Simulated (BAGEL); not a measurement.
# A workflow on CH2BF3O (SMILES OC(F)B(F)F)

Aim: a single-point energy (HF/cc-pVDZ), then a single-point energy (NEVPT2(2,2)/cc-pVDZ), then the energy (CASPT2(2,2)/cc-pVDZ) of CH2BF3O. 

The results are computed with BAGEL 1.2.2.

1 further run of the same task is left out (set aside as unsound or not needed).

## Step 1: The system as given

CH2BF3O: 8 atoms, total charge 0, spin state singlet. SMILES: `OC(F)B(F)F`. The B4–F6 distance was set to 2.094 Å, away from the relaxed value. At this shape a bond of the SMILES string is far longer than usual.

Bond lengths: O1–C2 1.380 Å, C2–F3 1.386 Å, C2–B4 1.595 Å, B4–F5 1.314 Å, O1–H7 0.962 Å, C2–H8 1.100 Å. Angles: O1–C2–F3 110.6°, O1–C2–B4 107.3°, F3–C2–B4 110.4°, C2–B4–F5 119.4°, O1–C2–H8 111.6°, F3–C2–H8 105.5°, B4–C2–H8 111.5°, C2–O1–H7 109.7°. A long bond or contact: B4–F6 2.094 Å.

## Step 2: The energy at HF/cc-pVDZ (density fitting with svp-jkfit) (run 1)

calc.json reads:

```json
{ "bagel" : [

{
  "title" : "molecule",
  "basis" : "cc-pvdz.json",
  "df_basis" : "svp-jkfit",
  "angstrom" : "false",
  "geometry" : [
    { "atom" : "O", "xyz" : [     0.02341371,    -3.67220840,     0.05877426 ] },
    { "atom" : "C", "xyz" : [     1.24001939,    -1.48050404,    -0.65894372 ] },
    { "atom" : "F", "xyz" : [     2.60100014,    -0.48480735,     1.34473289 ] },
    { "atom" : "B", "xyz" : [    -0.87647387,     0.46610284,    -1.56336664 ] },
    { "atom" : "F", "xyz" : [    -1.98101879,     0.13181029,    -3.76262991 ] },
    { "atom" : "F", "xyz" : [    -1.93318983,     3.58726710,     0.62927880 ] },
    { "atom" : "H", "xyz" : [     1.23794069,    -5.01240217,     0.24812482 ] },
    { "atom" : "H", "xyz" : [     2.63633802,    -1.83596153,    -2.15674065 ] }
  ]
},

{
  "title" : "hf"
},

{
  "title" : "print",
  "file" : "orbitals.molden",
  "orbitals" : "true"
}

]}
```

The basis set cc-pVDZ is read from a file made from the Basis Set Exchange's data (not shown).

Command:

```
BAGEL_NUM_THREADS=1 BAGEL calc.json > calc.out
```

Log:

```text
* using 1 threads per process

  ===============================================================
  ===============================================================

  *** Geometry ***

  { "atom" : "O", "xyz" : [      0.023414,     -3.672208,      0.058774 ] },
  { "atom" : "C", "xyz" : [      1.240019,     -1.480504,     -0.658944 ] },
  { "atom" : "F", "xyz" : [      2.601000,     -0.484807,      1.344733 ] },
  { "atom" : "B", "xyz" : [     -0.876474,      0.466103,     -1.563367 ] },
  { "atom" : "F", "xyz" : [     -1.981019,      0.131810,     -3.762630 ] },
  { "atom" : "F", "xyz" : [     -1.933190,      3.587267,      0.629279 ] },
  { "atom" : "H", "xyz" : [      1.237941,     -5.012402,      0.248125 ] },
  { "atom" : "H", "xyz" : [      2.636338,     -1.835962,     -2.156741 ] },

  Number of auxiliary basis functions:      494

  Since a DF basis is specified, we compute 2- and 3-index integrals:
    o Being stored without compression. Storage requirement is 0.035 GB

  Number of basis functions:       94
  Number of electrons      :       48

    * METHOD: MOLECULE                             0.25

  *** RHF ***

  === Nuclear Repulsion ===
   218.0443810687

      * DIIS with orbital gradients will be used.

  === RHF iteration (cc-pvdz.json) ===
      0       -436.41232759          0.01958100           0.10
      1       -436.59191584          0.01785335           0.09
      2       -436.86203260          0.00222880           0.09
      3       -436.86703684          0.00109093           0.09
      4       -436.86877443          0.00026977           0.09
      5       -436.86894111          0.00010415           0.09
      6       -436.86897235          0.00004652           0.09
      7       -436.86897868          0.00001534           0.09
      8       -436.86897908          0.00000724           0.09
      9       -436.86897915          0.00000278           0.09
     10       -436.86897917          0.00000121           0.09
     11       -436.86897917          0.00000051           0.09
     12       -436.86897917          0.00000021           0.09
     13       -436.86897917          0.00000009           0.09
     14       -436.86897917          0.00000005           0.09
     15       -436.86897917          0.00000002           0.09
     16       -436.86897917          0.00000001           0.09
     17       -436.86897917          0.00000001           0.09
    * SCF iteration converged.

    * Permanent dipole moment:
           (   -1.069409,     1.959131,     1.272642) a.u.

    * METHOD: HF                                   1.84

    * METHOD: PRINT                                0.01

  ===============================================================
```

It took 2.2 s on 1 thread of Arm Neoverse V2, shared host; peak memory 0.15 GiB.

## Step 3: The energy at NEVPT2(2,2)/cc-pVDZ (density fitting with svp-jkfit) (run 2)

nevpt2.json reads:

```json
{ "bagel": [

{
  "title": "molecule",
  "basis": "cc-pvdz.json",
  "df_basis": "svp-jkfit",
  "geometry": [
    { "atom": "O", "xyz": [  0.02341371, -3.67220840,  0.05877426 ] },
    { "atom": "C", "xyz": [  1.24001939, -1.48050404, -0.65894372 ] },
    { "atom": "F", "xyz": [  2.60100014, -0.48480735,  1.34473289 ] },
    { "atom": "B", "xyz": [ -0.87647387,  0.46610284, -1.56336664 ] },
    { "atom": "F", "xyz": [ -1.98101879,  0.13181029, -3.76262991 ] },
    { "atom": "F", "xyz": [ -1.93318983,  3.58726710,  0.62927880 ] },
    { "atom": "H", "xyz": [  1.23794069, -5.01240217,  0.24812482 ] },
    { "atom": "H", "xyz": [  2.63633802, -1.83596153, -2.15674065 ] }
  ]
},
{
  "title": "hf",
  "charge": 0
},
{
  "title": "nevpt2",
  "nstate": 1,
  "nact": 2,
  "nclosed": 23,
  "charge": 0,
  "active": [24, 26],
  "maxiter": 200,
  "natocc": "true",
  "ncore": 6
},
{
  "title": "print",
  "file": "orbitals.molden",
  "orbitals": "true"
}

]}
```

The basis set cc-pVDZ is read from a file made from the Basis Set Exchange's data (not shown).

Command:

```
BAGEL_NUM_THREADS=1 BAGEL nevpt2.json > nevpt2.out
```

Log:

```text
* using 1 threads per process

  ===============================================================
  ===============================================================

  *** Geometry ***

  { "atom" : "O", "xyz" : [      0.023414,     -3.672208,      0.058774 ] },
  { "atom" : "C", "xyz" : [      1.240019,     -1.480504,     -0.658944 ] },
  { "atom" : "F", "xyz" : [      2.601000,     -0.484807,      1.344733 ] },
[... 4 lines of this table left out ...]
  { "atom" : "H", "xyz" : [      2.636338,     -1.835962,     -2.156741 ] },

  Number of auxiliary basis functions:      494

  Since a DF basis is specified, we compute 2- and 3-index integrals:
    o Being stored without compression. Storage requirement is 0.035 GB

[... 18 lines left out ...]
    * SCF iteration converged.
[... 1 line left out ...]
    * Permanent dipole moment:
[... 28 lines left out ...]
    * Second-order optimization converged. *

     guess   0:   closed 1.                   open ..

  === FCI iteration ===

      0  0      -436.86056598     1.09e-01      0.00
      1  0      -436.90759474     2.61e-02      0.00
      2  0 *    -436.91256184     1.16e-15      0.00

     * ci vector, state   0, <S^2> = 0.0000
       2.     0.9714624028
       .2    -0.2371935916

  === DF-NEVPT2 calculation ===

    * 3-index integral transformation done
    * assembly done

      NEVPT2 correlation energy:   -0.9241922840      0.31

          (+0)     -0.8148763491
          (+0)'    -0.0420934462
          (+1)     -0.0189119723
          (+1)'    -0.0000000000
          (+2)     -0.0007778428
          (-1)     -0.0440130440
          (-1)'     0.0000000000
          (-2)     -0.0035196296

      NEVPT2 total energy:       -437.8367541225

    * METHOD: NEVPT2                              13.99

    * METHOD: PRINT                                0.01

  ===============================================================
```

Wall time 16 s (1 thread of Arm Neoverse V2, shared host); peak memory 0.15 GiB.

## Step 4: The energy at CASPT2(2,2)/cc-pVDZ (density fitting with svp-jkfit) (run 3)

caspt2.json reads:

```json
{ "bagel": [

{
  "title": "molecule",
  "basis": "cc-pvdz.json",
  "df_basis": "svp-jkfit",
  "geometry": [
    { "atom": "O", "xyz": [  0.02341371, -3.67220840,  0.05877426 ] },
    { "atom": "C", "xyz": [  1.24001939, -1.48050404, -0.65894372 ] },
    { "atom": "F", "xyz": [  2.60100014, -0.48480735,  1.34473289 ] },
    { "atom": "B", "xyz": [ -0.87647387,  0.46610284, -1.56336664 ] },
    { "atom": "F", "xyz": [ -1.98101879,  0.13181029, -3.76262991 ] },
    { "atom": "F", "xyz": [ -1.93318983,  3.58726710,  0.62927880 ] },
    { "atom": "H", "xyz": [  1.23794069, -5.01240217,  0.24812482 ] },
    { "atom": "H", "xyz": [  2.63633802, -1.83596153, -2.15674065 ] }
  ]
},
{ "title": "hf" },
{ "title": "casscf", "nstate": 1, "nact": 2, "nclosed": 23, "active": [24, 26], "maxiter": 200, "natocc": true },
{ "title": "print", "file": "orbitals.molden", "orbitals": true },
{ "title": "smith", "method": "caspt2", "ms": true, "xms": true, "sssr": true, "shift": 0.2, "shift_imag": true, "ncore": 6 }

]}
```

The basis set cc-pVDZ is read from a file made from the Basis Set Exchange's data (not shown).

Command:

```
BAGEL_NUM_THREADS=1 BAGEL caspt2.json > caspt2.out
```

Log:

```text
* using 1 threads per process

  ===============================================================
  ===============================================================

  *** Geometry ***

  { "atom" : "O", "xyz" : [      0.023414,     -3.672208,      0.058774 ] },
  { "atom" : "C", "xyz" : [      1.240019,     -1.480504,     -0.658944 ] },
  { "atom" : "F", "xyz" : [      2.601000,     -0.484807,      1.344733 ] },
[... 4 lines of this table left out ...]
  { "atom" : "H", "xyz" : [      2.636338,     -1.835962,     -2.156741 ] },

  Number of auxiliary basis functions:      494

  Since a DF basis is specified, we compute 2- and 3-index integrals:
    o Being stored without compression. Storage requirement is 0.035 GB

[... 18 lines left out ...]
    * SCF iteration converged.
[... 1 line left out ...]
    * Permanent dipole moment:
[... 27 lines left out ...]
    * Second-order optimization converged. *
[... 9 lines left out ...]
     * ci vector, state   0, <S^2> = 0.0000
[... 16 lines left out ...]
    * Zeroth order energy : state  0       -0.9405327930
[... 4 lines left out ...]
       #      aibj      arbs      arbi      airj      risj      airs      arst      rist         Etot      error   time
[... 2 lines left out ...]
       0  -0.81360  -0.00402  -0.04337  -0.02019  -0.00103  -0.03868  -0.00000  -0.00000   -0.9209022  0.0015184   0.17
       1  -0.81384  -0.00405  -0.04357  -0.02046  -0.00109  -0.03932  -0.00000  -0.00000   -0.9223292  0.0002221   0.16
       2  -0.81384  -0.00405  -0.04354  -0.02048  -0.00110  -0.03936  -0.00000  -0.00000   -0.9223711  0.0000410   0.16
       3  -0.81384  -0.00405  -0.04354  -0.02047  -0.00110  -0.03937   0.00000  -0.00000   -0.9223721  0.0000082   0.17
       4  -0.81384  -0.00405  -0.04354  -0.02047  -0.00110  -0.03937   0.00000  -0.00000   -0.9223722  0.0000016   0.17
       5  -0.81384  -0.00405  -0.04354  -0.02047  -0.00110  -0.03937  -0.00000  -0.00000   -0.9223722  0.0000003   0.18

      ------------------------------------------------------------------------------------------------------------------

    * CASPT2 energy : state  0     -437.8375428668
        w/o shift correction       -437.8349340331
        reference weight              0.8190223587

    * METHOD: SMITH                                1.43

  ===============================================================
```

Run time: 17 s. Hardware: 1 thread of Arm Neoverse V2, shared host; peak memory 0.38 GiB.

## Step 5: What came out

| quantity | value |
| --- | --- |
| run 1, HF/cc-pVDZ: total energy | -436.86898 Eh |
| run 1, HF/cc-pVDZ: dipole moment | 6.53 D |
| run 1, HF/cc-pVDZ: HOMO energy | -13.37 eV |
| run 1, HF/cc-pVDZ: LUMO energy | 1.54 eV |
| run 1, HF/cc-pVDZ: HOMO–LUMO gap | 14.91 eV |
| run 2, NEVPT2(2,2)/cc-pVDZ: total energy | -437.83675 Eh |
| run 3, CASPT2(2,2)/cc-pVDZ: total energy | -437.83754 Eh |
